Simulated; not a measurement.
# NaH4Pt: a short molecular-dynamics run

Aim: set NaH4Pt (a defect cell, 6 atoms, not relaxed) in motion for 30 steps of 0.5 fs under a Nosé-Hoover thermostat at 2000 K, and see how temperature, energy and positions respond.

All numbers below are computed with an electronic-structure code (DFT LDA, plane waves, PAW, spin-orbit coupling, non-collinear spin).

## 1. Starting point

The cell holds 6 atoms (H4NaPt): a = 5.138 Å, b = 5.147 Å, c = 5.008 Å, α = 119.87°, β = 116.80°, γ = 94.54°.

Structure file:

```
CELL_PARAMETERS angstrom
-2.61519 2.72163 3.48644
2.61130 -2.73392 3.49296
2.47553 2.59427 -3.49597
ATOMIC_POSITIONS crystal
H 0.20421 0.21867 0.43074
H 0.22931 0.79353 0.03506
H 0.78183 0.79942 0.56851
H 0.73441 0.17883 0.93661
Pt 0.00691 0.99111 0.95770
Na 0.27482 0.77060 0.53141
```

## 2. Dynamics

input.yaml

```yaml
crystal:
  lattice:
    - [-2.615186, 2.72163, 3.486444]
    - [2.611299, -2.733924, 3.492959]
    - [2.475534, 2.594272, -3.495971]
  atoms:
    - { symbol: H, position: [0.204213, 0.218669, 0.430739] }
    - { symbol: H, position: [0.229305, 0.793532, 0.035058] }
    - { symbol: H, position: [0.781835, 0.799422, 0.568507] }
    - { symbol: H, position: [0.734409, 0.178831, 0.936612] }
    - { symbol: Pt, position: [0.006913, 0.991109, 0.9577] }
    - { symbol: Na, position: [0.274819, 0.770603, 0.531406] }
kpoints:
  mp_grid: { grid: [4, 4, 4] }
magnetization:
  noncollinear: true
  spin_orbit: true
scf:
  occupations: { method: fermi_dirac, width: 0.05 }
hamiltonian:
  pseudopotentials: { kind: paw_fr }
  xc: lda
basis:
  ecutwfc: 420
md:
  timestep: 0.5
  n_steps: 30
  ensemble: nvt_nose_hoover
  temperature: 2000.0
  initial_velocities: maxwell_boltzmann
  seed: 276944
```

The run is started by

```sh
> dft run input.yaml --threads 2 --pin off --max-ram 2560MiB --backend cpu --events-out ev --progress --plain --runs-dir out
```

Log (excerpt; [...] marks lines left out):

```text
Warning: md: disabling space-group detection — thermal motion breaks the input geometry's symmetry, so no spatial operation reduces the k-mesh or symmetrises the density; time reversal is kept, so that k and −k are solved as one point where they differ and the mesh holds both, and exact [...]
Warning: RAYON_NUM_THREADS=2 ignored (pool sized by the plan → 2); use --threads N
[...]
Pseudopotentials: kind: paw_fr
Pseudopotential: H, paw_fr, valence charge 1, recommended cutoff 420 eV (normal), H.paw#standard-fr
Pseudopotential: Pt, paw_fr, valence charge 18, recommended cutoff 420 eV (normal), Pt.paw#standard-fr
Pseudopotential: Na, paw_fr, valence charge 9, recommended cutoff 420 eV (normal), Na.paw#standard-fr
Functional definition: SPW92
[...]
non-collinear run that drives no moment, with spin-orbit: no starting moment large enough to seed its density (crystal.atoms[].spin), no starting occupations that ask for one, no magnetisation constraint and no magnetic field, so the semilocal B_xc is pinned to zero
Crystal: 6 atoms, lattice volume = 94.297 Å³
Basis set: ecut = 420 eV, 1855 PW (Γ)
Bands: 44, of which v1, the nominal top of the filled ones, is band 31 counted from 1 (30 counted from 0)
Symmetry: 1 space group operations + 1 with time reversal
k-points: 36 of 64 (time reversal used)
Projection manifold: j_resolved (fully-relativistic pseudo-atomic orbitals)
[...]
SCF iter   1: F=—  HF=-13809.100006 eV  |F-HF|=—  |Δ(HF+E_count)|=         —  Δρ=1.16e-1  dr2=1.67e1  dr2_m=0.00e0 (ungated)  ethr=3.10e-3  |M|=0.00e0 ∫|m|=0.00e0 μB  |m|>n=0.0e0 m-floor=0.0e0 τ_xc=0.0e0  β_m=0.30  ⟨swp⟩=7.2  Hψ=7482  notcnv=0  defer=124
[...]
spin=Noncollinear: Kerker preconditioning applied to the charge; magnetization (m_x, m_y, m_z) channels mix plain (no charge-response kernel on spin).
[...]
md step     0: t =     0.00 fs  T =  2000.0 K  F+E_penalty+E_count = -13805.35544913 eV  E_kin = 1.292600 eV  conserved = -13804.06284914 eV  (13 SCF iters)
Projection manifold: j_resolved (fully-relativistic pseudo-atomic orbitals)
[...]
SCF iter   5: F=—  HF=-13805.452958 eV  |F-HF|=—  |Δ(HF+E_count)|=   1.71e-5  Δρ=1.47e-4  dr2=9.02e-6  dr2_m=0.00e0 (ungated)  ethr=5.31e-7  |M|=0.00e0 ∫|m|=0.00e0 μB  |m|>n=0.0e0 m-floor=0.0e0 τ_xc=0.0e0  β_m=0.44  ⟨swp⟩=1.2  Hψ=1695  notcnv=0
```

## 3. More of the same log

Output, continued (excerpt; [...] marks lines left out):

```text
SCF iter   6: F=—  HF=-13805.452953 eV  |F-HF|=—  |Δ(HF+E_count)|=   4.64e-6  Δρ=5.50e-5  dr2=1.19e-6  dr2_m=0.00e0 (ungated)  ethr=2.91e-8  |M|=0.00e0 ∫|m|=0.00e0 μB  |m|>n=0.0e0 m-floor=0.0e0 τ_xc=0.0e0  β_m=0.49  ⟨swp⟩=2.1  Hψ=1913  notcnv=0
[...]
md step     1: t =     0.50 fs  T =  2147.0 K  F+E_penalty+E_count = -13805.45289391 eV  E_kin = 1.387598 eV  conserved = -13804.06529564 eV  (8 SCF iters)
[...]
md step     8: t =     4.00 fs  T =  2240.1 K  F+E_penalty+E_count = -13805.51079755 eV  E_kin = 1.447806 eV  conserved = -13804.06267219 eV  (5 SCF iters)
[...]
md step    15: t =     7.50 fs  T =  2108.8 K  F+E_penalty+E_count = -13805.42894283 eV  E_kin = 1.362935 eV  conserved = -13804.06485168 eV  (5 SCF iters)
[...]
md step    22: t =    11.00 fs  T =  1218.0 K  F+E_penalty+E_count = -13804.85149485 eV  E_kin = 0.787165 eV  conserved = -13804.06251225 eV  (3 SCF iters)
[...]
  site 2: m = (+0.0000, +0.0000, +0.0000) μB, |m| = 0.0000 μB  (R = 0.79 Å)
  site 3: m = (+0.0000, +0.0000, +0.0000) μB, |m| = 0.0000 μB  (R = 0.56 Å)
  site 4: m = (+0.0000, +0.0000, +0.0000) μB, |m| = 0.0000 μB  (R = 0.64 Å)
  site 5: m = (+0.0000, +0.0000, +0.0000) μB, |m| = 0.0000 μB  (R = 0.77 Å)
Free energy (F): -13805.112524 eV
[...]
E sigma→0 (E₀):  -13805.106866 eV
Entropy (-TS):   -0.011317 eV (-1.886 meV/atom)
Fermi energy:    2.122309 eV
[...]
--- Forces (eV/Å), atoms counted from 1 ---
  atom   1  H     -0.66220860     0.32504204    -0.26619345
  atom   2  H      2.09539409    -0.44249553    -0.45752867
  atom   3  H      1.37486365     0.97718154     0.62452629
  atom   4  H      0.16991197    -0.35166204     0.10864197
  atom   5  Pt    -2.65017648    -0.13971984    -1.47189546
  atom   6  Na    -0.32780521    -0.36835019     1.46248118
[...]
--- MD trajectory: 30 steps, t = 0.0 → 15.0 fs ---
  final state: T = 1621.4 K   F+E_penalty+E_count = -13805.11252418 eV   E_kin = 1.047915 eV
  conserved energy: peak-to-peak 5.864e-3 eV (9.773e-4 eV/atom) over 15.0 fs
```

Run time: 6.9 min. Hardware: 2 threads of Arm Neoverse N1, shared host; peak memory 0.81 GiB.

## 4. Frames and traces

One step in 3; energies are changes from step 0; msd is the mean square displacement from the start, the centre of mass held:

```
time (fs)  T (K)  potential energy change (meV/atom)  conserved energy change (meV/atom)  msd H (Å²)  msd Na (Å²)  msd Pt (Å²)
      0.0   2000                                 0.0                                0.00       0.000        0.000        0.000
      1.5   2392                               -43.1                               -0.88       0.015        0.000        0.000
      3.0   2321                               -34.8                               -0.20       0.060        0.000        0.000
      4.5   2249                               -27.0                               -0.08       0.129        0.001        0.000
      6.0   2304                               -33.2                               -0.43       0.220        0.002        0.000
      7.5   2109                               -12.2                               -0.33       0.331        0.003        0.000
      9.0   1704                                31.5                               -0.14       0.454        0.003        0.000
     10.5   1310                                74.0                                0.02       0.577        0.004        0.000
     12.0   1126                                93.9                                0.09       0.684        0.005        0.000
     13.5   1244                                81.2                                0.05       0.768        0.006        0.000
     15.0   1621                                40.5                               -0.04       0.830        0.007        0.000
```

time (fs), T (K) and a bar:
```
      0.0       2000 ####################
      0.5       2147 ########################
      1.5       2392 #############################
      2.0       2419 ##############################
      2.5       2385 #############################
      3.5       2265 ##########################
      4.0       2240 ##########################
      4.5       2249 ##########################
      5.0       2277 ###########################
      6.0       2304 ###########################
      6.5       2273 ###########################
      7.0       2207 #########################
      8.0       1987 ####################
      8.5       1849 #################
      9.0       1704 #############
     10.0       1426 #######
     10.5       1310 ####
     11.0       1218 ##
     11.5       1155 #
     12.5       1132 
     13.0       1172 #
     13.5       1244 ###
     14.5       1473 ########
     15.0       1621 ###########
```

## 5. Frames from the trajectory

Positions (Å) and forces (eV/Å):

```xyz
6
Lattice="-2.615 2.722 3.486 2.611 -2.734 3.493 2.476 2.594 -3.496" Properties=species:S:1:pos:R:3:forces:R:3 pbc="T T T" time_fs=2.0 T=2419 dE=-0.2754
H     1.128    0.924    0.035    0.413    0.274   -0.378
H     1.521   -1.653    3.510   -1.580    2.005   -0.486
H     1.319    1.349    3.425   -0.872   -0.978   -0.457
H     0.851    3.939   -0.104   -0.334    0.774    0.107
Pt    4.940   -0.205    0.139    2.693   -1.843    1.194
Na    2.619    0.029    1.787   -0.320   -0.231    0.019
6
Lattice="-2.615 2.722 3.486 2.611 -2.734 3.493 2.476 2.594 -3.496" Properties=species:S:1:pos:R:3:forces:R:3 pbc="T T T" time_fs=4.0 T=2240 dE=-0.1553
H     1.168    0.782    0.086    0.707    0.309   -0.366
H     1.424   -1.780    3.554   -2.719    2.385   -0.536
H     1.151    1.237    3.303    0.662    0.983   -0.009
H     0.825    3.969   -0.114   -0.114    0.512    0.096
Pt    4.941   -0.204    0.139    1.801   -3.897    0.694
Na    2.628    0.037    1.781   -0.337   -0.292    0.121
6
Lattice="-2.615 2.722 3.486 2.611 -2.734 3.493 2.476 2.594 -3.496" Properties=species:S:1:pos:R:3:forces:R:3 pbc="T T T" time_fs=5.5 T=2301 dE=-0.1976
H     1.215    0.684    0.116    0.682    0.137   -0.286
H     1.288   -1.818    3.574   -1.497    0.940   -0.341
H     1.038    1.174    3.210    1.137    1.379    0.240
H     0.801    4.004   -0.118   -0.053    0.401    0.182
Pt    4.941   -0.204    0.140    0.108   -2.524   -0.053
Na    2.635    0.044    1.777   -0.378   -0.332    0.258
6
Lattice="-2.615 2.722 3.486 2.611 -2.734 3.493 2.476 2.594 -3.496" Properties=species:S:1:pos:R:3:forces:R:3 pbc="T T T" time_fs=7.5 T=2109 dE=-0.0735
H     1.298    0.556    0.145    0.128   -0.093   -0.242
H     1.063   -1.840    3.589    0.570   -0.415   -0.303
H     0.926    1.134    3.094    1.354    1.394    0.379
H     0.769    4.064   -0.119    0.137    0.085    0.205
Pt    4.942   -0.204    0.141   -1.750   -0.556   -0.615
Na    2.644    0.051    1.772   -0.440   -0.415    0.577
6
Lattice="-2.615 2.722 3.486 2.611 -2.734 3.493 2.476 2.594 -3.496" Properties=species:S:1:pos:R:3:forces:R:3 pbc="T T T" time_fs=9.5 T=1560 dE=0.2821
H     1.386    0.425    0.165   -0.556   -0.159   -0.298
H     0.857   -1.874    3.592    1.568   -0.698   -0.483
H     0.866    1.148    2.993    1.390    1.297    0.416
H     0.742    4.126   -0.112    0.575   -0.543    0.094
Pt    4.942   -0.205    0.142   -2.518    0.609   -0.742
Na    2.651    0.058    1.769   -0.459   -0.506    1.013
6
Lattice="-2.615 2.722 3.486 2.611 -2.734 3.493 2.476 2.594 -3.496" Properties=species:S:1:pos:R:3:forces:R:3 pbc="T T T" time_fs=11.0 T=1218 dE=0.5040
H     1.439    0.324    0.173   -0.859   -0.061   -0.356
H     0.739   -1.917    3.583    1.834   -0.648   -0.621
H     0.855    1.192    2.927    1.404    1.230    0.445
H     0.736    4.160   -0.104    0.871   -0.966   -0.001
Pt    4.941   -0.205    0.142   -2.818    0.982   -0.787
Na    2.656    0.063    1.767   -0.430   -0.537    1.320
6
Lattice="-2.615 2.722 3.486 2.611 -2.734 3.493 2.476 2.594 -3.496" Properties=species:S:1:pos:R:3:forces:R:3 pbc="T T T" time_fs=13.0 T=1172 dE=0.5340
H     1.482    0.187    0.171   -0.918    0.154   -0.370
H     0.643   -1.996    3.549    1.974   -0.544   -0.656
H     0.888    1.290    2.854    1.427    1.147    0.527
H     0.756    4.174   -0.094    0.766   -0.940   -0.003
Pt    4.941   -0.205    0.143   -2.880    0.673   -1.035
Na    2.663    0.069    1.766   -0.370   -0.489    1.538
6
Lattice="-2.615 2.722 3.486 2.611 -2.734 3.493 2.476 2.594 -3.496" Properties=species:S:1:pos:R:3:forces:R:3 pbc="T T T" time_fs=15.0 T=1621 dE=0.2429
H     1.490    0.055    0.155   -0.662    0.325   -0.266
H     0.623   -2.095    3.491    2.095   -0.442   -0.458
H     0.976    1.433    2.802    1.375    0.977    0.625
H     0.804    4.154   -0.083    0.170   -0.352    0.109
Pt    4.939   -0.205    0.143   -2.650   -0.140   -1.472
Na    2.669    0.073    1.768   -0.328   -0.368    1.462
```

## 6. What came out

```
                                    quantity                             value
                                      length                30 steps of 0.5 fs
            temperature, first and last step                   2000 and 1621 K
                    temperature, second half  mean 1465 K, from 1126 to 2109 K
               potential energy, second half       +57 meV/atom from the start
      largest change of the conserved energy                     0.88 meV/atom
       mean square displacement, second half    H 0.612, Na 0.005, Pt 0.000 Å²
bonds among non-metal atoms formed or broken                                 0
```

Against a set 2000 K the second half averages 1465 K with a spread of 304 K (in equilibrium 6 atoms would scatter by about 730 K, over a far longer run); 57 meV/atom has gone into potential energy, and a thermostat that acts over some 100 fs has not made it up in 15 fs. The conserved energy strays from its start by at most 0.88 meV/atom, 0.4 % of the mean kinetic energy, so a step of 0.5 fs is short enough over this time. Settings off the usual here: hamiltonian.pseudopotentials, magnetization. Averages from a run of 15 fs with 6 atoms are rough. The nuclei move classically, without zero-point motion, which matters most for hydrogen.
